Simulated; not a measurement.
# A workflow on CH5BO2 (SMILES COBO)

Wanted: a series of 115 runs (B3LYP/def2-SVP, UB3LYP/def2-SVP, PBE/def2-SVP, UPBE/def2-SVP, HF/def2-SVP, UHF/def2-SVP, MP2/def2-SVP, UMP2/def2-SVP, and more) of CH5BO2 and its partners. 

The calculation is run with an electronic-structure code.

**1. The molecule**

CH5BO2: 9 atoms, total charge 0, spin state singlet. As SMILES, `COBO`. Geometry: relaxed at PBE0-D4/def2-TZVP. This is one conformer, not always the lowest. The run starts from this shape.

Bond lengths: C1–O2 1.410 Å, O2–B3 1.356 Å, B3–O4 1.356 Å, C1–H5 1.094 Å, C1–H6 1.092 Å, C1–H7 1.092 Å, B3–H8 1.199 Å, O4–H9 0.962 Å. Some angles: C1–O2–B3 121.7°, O2–B3–O4 119.6°, O2–C1–H5 111.5°, O2–C1–H6 109.2°, O2–C1–H7 109.3°, O2–B3–H8 121.8°, O4–B3–H8 118.6°, B3–O4–H9 112.1°, H5–C1–H6 109.1°, H5–C1–H7 109.0°.

**2. A structure relaxation at B3LYP/def2-SVP (paw set gaussian, start density atoms) (run 1)**

File input.yaml:

```yaml
crystal:
  periodic: [false, false, false]
  atoms:
    - {symbol: C, position_ang: [0.281800, 0.801900, -1.057400]}
    - {symbol: O, position_ang: [-0.113500, 0.454800, 0.251000]}
    - {symbol: B, position_ang: [-0.134900, -0.834100, 0.671600]}
    - {symbol: O, position_ang: [-0.524600, -1.118500, 1.938500]}
    - {symbol: H, position_ang: [0.568100, -0.079800, -1.637600]}
    - {symbol: H, position_ang: [1.131400, 1.486400, -1.006200]}
    - {symbol: H, position_ang: [-0.544800, 1.307500, -1.561700]}
    - {symbol: H, position_ang: [0.183900, -1.738400, -0.047600]}
    - {symbol: H, position_ang: [-0.758900, -0.326300, 2.432200]}
basis:
  gaussian: {orbitals: def2-SVP}
relax: {}
hamiltonian: {xc: {name: B3LYP}}
```

On the command line:

```console
$ dft run input.yaml --threads 1 --pin off --max-ram 3480MiB --events-out events.jsonl --progress --plain --runs-dir runs
```

What it wrote:

```text
Warning: RAYON_NUM_THREADS=1 ignored (pool sized by the plan → 1); use --threads N
The last accepted step is kept in runs//last_step.txt (removed where the run ends without a failure and the disk answers)
[... 52 lines left out ...]
Total energy: -5887.07302120 eV, -216.3459431277 hartree
[... 9 lines left out ...]
Dipole moment:     0.026702     0.340266    -0.179330 e Å
```

Run time: 14 s. Hardware: 1 thread of AMD EPYC 7R13 (Zen 3), shared host; peak memory 0.17 GiB.

The path in brief:

```csv
step,energy from the first frame kept (eV),largest force (eV/Å)
1,0.0000,0.3499
2,-0.0090,0.1307
3,-0.0101,0.0558
4,-0.0101,0.0519
5,-0.0102,0.0159
6,-0.0102,0.0038
```

After the run. Bond lengths: C1–O2 1.411 Å, O2–B3 1.358 Å, B3–O4 1.356 Å, C1–H5 1.103 Å, C1–H6 1.102 Å, C1–H7 1.103 Å, B3–H8 1.209 Å, O4–H9 0.968 Å. Some angles: C1–O2–B3 123.4°, O2–B3–O4 119.7°, O2–C1–H5 111.9°, O2–C1–H6 109.7°, O2–C1–H7 109.7°, O2–B3–H8 122.2°, O4–B3–H8 118.2°, B3–O4–H9 112.0°, H5–C1–H6 108.7°, H5–C1–H7 108.7°.

**3. The doublet cation: a geometry optimisation at UB3LYP/def2-SVP (paw set gaussian, start density atoms) (run 2)**

File job.yaml:

```yaml
crystal:
  periodic: [false, false, false]
  atoms:
    - symbol: C
      position_ang: [0.281800, 0.801900, -1.057400]
    - symbol: O
      position_ang: [-0.113500, 0.454800, 0.251000]
    - symbol: B
      position_ang: [-0.134900, -0.834100, 0.671600]
    - symbol: O
      position_ang: [-0.524600, -1.118500, 1.938500]
    - symbol: H
      position_ang: [0.568100, -0.079800, -1.637600]
    - symbol: H
      position_ang: [1.131400, 1.486400, -1.006200]
    - symbol: H
      position_ang: [-0.544800, 1.307500, -1.561700]
    - symbol: H
      position_ang: [0.183900, -1.738400, -0.047600]
    - symbol: H
      position_ang: [-0.758900, -0.326300, 2.432200]
basis:
  gaussian:
    orbitals: def2-SVP
total_charge: 1
magnetization:
  spin_polarized: true
  initial_magnetization: 1
hamiltonian:
  xc: {name: B3LYP}
relax: {}
```

On the command line:

```console
$ dft run job.yaml --threads 1 --pin off --max-ram 3480MiB --events-out events.jsonl --progress --plain --runs-dir runs
```

What it wrote:

```text
Warning: RAYON_NUM_THREADS=1 ignored (pool sized by the plan → 1); use --threads N
The last accepted step is kept in runs//last_step.txt (removed where the run ends without a failure and the disk answers)
[... 240 lines left out ...]
Total energy: -5876.60256285 eV, -215.9611608803 hartree
[... 9 lines left out ...]
Dipole moment:     0.261210     0.427626    -0.350481 e Å
```

Wall time 2 min (1 thread of AMD EPYC 7R13 (Zen 3), shared host); peak memory 0.21 GiB.

Step by step:

```csv
step,energy from the first frame kept (eV),largest force (eV/Å)
1,0.0000,3.1576
3,-0.2965,0.7206
5,-0.3191,0.1982
7,-0.3201,0.0440
9,-0.3202,0.0254
11,-0.3203,0.0445
13,-0.3056,0.6040
15,-0.3217,0.0998
17,-0.3229,0.1130
19,-0.3263,0.1947
21,-0.3330,0.3981
23,-0.3101,1.1598
25,-0.3964,0.4275
27,-0.4024,0.0864
29,-0.4063,0.0997
31,-0.4070,0.0844
33,-0.4075,0.0201
35,-0.4075,0.0270
36,-0.4075,0.0042
```

After the run. Bond lengths: C1–O2 1.392 Å, O2–B3 1.403 Å, B3–O4 1.303 Å, C1–H5 1.097 Å, C1–H6 1.116 Å, C1–H7 1.115 Å, B3–H8 1.238 Å, O4–H9 0.971 Å. Some angles: C1–O2–B3 135.9°, O2–B3–O4 129.7°, O2–C1–H5 113.5°, O2–C1–H6 105.6°, O2–C1–H7 107.7°, O2–B3–H8 106.1°, O4–B3–H8 124.1°, B3–O4–H9 122.6°, H5–C1–H6 113.1°, H5–C1–H7 113.5°.

Runs 3 to 69 aren't shown in full; the table further down has their settings and results.

**4. BH2O: the energy at U-r2SCAN/def2-SVP (paw set gaussian, start density atoms) (run 70)**

File job.yaml:

```yaml
crystal:
  periodic: [false, false, false]
  atoms:
    - {symbol: B, position_ang: [-0.136758, -0.848502, 0.681574]}
    - {symbol: O, position_ang: [-0.523853, -1.103996, 1.932303]}
    - {symbol: H, position_ang: [0.190818, -1.742610, -0.067747]}
    - {symbol: H, position_ang: [-0.764708, -0.322192, 2.448571]}
basis:
  gaussian:
    orbitals: def2-SVP
magnetization:
  spin_polarized: true
  initial_magnetization: 1
hamiltonian:
  xc: r2scan
```

On the command line:

```console
$ dft run job.yaml --threads 1 --pin off --max-ram 3480MiB --events-out events.jsonl --progress --plain --runs-dir runs
```

What it wrote:

```text
Warning: RAYON_NUM_THREADS=1 ignored (pool sized by the plan → 1); use --threads N
Functional definition: r2SCAN
  name "r2SCAN"
  parameter k0 = 0.174
  parameter k1 = 0.065
  parameter a1 = 4.9479
  exchange = r2scan_x(k0 = k0, k1 = k1, a1 = a1)
  correlation = r2scan_c
413 factors; their error is unknown
mean field evaluation 1: about -2747.9604 eV, gradient 3.0e1 eV
mean field evaluation 2: about -2738.0691 eV, gradient 5.9e1 eV
mean field evaluation 4: about -2751.1132 eV, gradient 1.3e0 eV
mean field evaluation 8: about -2751.1112 eV, gradient 1.8e-2 eV
mean field -2751.11119470 eV, -101.1014716352 hartree, gradient 4.0e-5 eV, S^2 0.752514; 0 other end points of the search recorded, 0 dependent functions left out
reference -2751.11120332 eV, -101.1014719519 hartree; 8, 7 occupied and 30, 31 virtual orbitals, 413 factors
Total energy: -2751.11120332 eV, -101.1014719519 hartree
```

It took 1.1 s on 1 thread of AMD EPYC 7R13 (Zen 3), shared host; peak memory 0.12 GiB.

Runs 71 to 115 aren't shown in full; the table further down has their settings and results.

**5. CH3O: a single-point energy at UCAM-B3LYP/def2-SVP (paw set gaussian, start density atoms) (run 116)**

File job.yaml:

```yaml
crystal:
  periodic: [false, false, false]
  atoms:
    - {symbol: C, position_ang: [0.240410, 0.776226, -1.041387]}
    - {symbol: O, position_ang: [-0.072552, 0.473037, 0.241203]}
    - {symbol: H, position_ang: [0.591074, -0.089700, -1.644743]}
    - {symbol: H, position_ang: [1.114395, 1.472425, -0.982368]}
    - {symbol: H, position_ang: [-0.550328, 1.338813, -1.584604]}
basis:
  gaussian:
    orbitals: def2-SVP
hamiltonian:
  xc: {name: CAM-B3LYP}
magnetization:
  spin_polarized: true
  initial_magnetization: 1
```

On the command line:

```console
$ dft run job.yaml --threads 1 --pin off --max-ram 3480MiB --events-out events.jsonl --progress --plain --runs-dir runs
```

What it wrote, shortened:

```text
Warning: RAYON_NUM_THREADS=1 ignored (pool sized by the plan → 1); use --threads N
Functional definition: CAM-B3LYP
  name "CAM-B3LYP"
[...]
433 factors; integrals over basis functions are off by at most 1.0e-3 eV
120 factors; integrals over basis functions are off by at most 7.9e-6 eV
[...]
mean field -3126.85968928 eV, -114.9099741194 hartree, gradient 9.8e-6 eV, S^2 0.753370; 2 other end points of the search recorded, 0 dependent functions left out
reference -3126.85975763 eV, -114.9099766312 hartree; 9, 8 occupied and 34, 35 virtual orbitals, 433 factors
Total energy: -3126.85975763 eV, -114.9099766312 hartree
```

It took 1.7 s on 1 thread of AMD EPYC 7R13 (Zen 3), shared host; peak memory 0.11 GiB.

(Continued in part 2 of 2.)
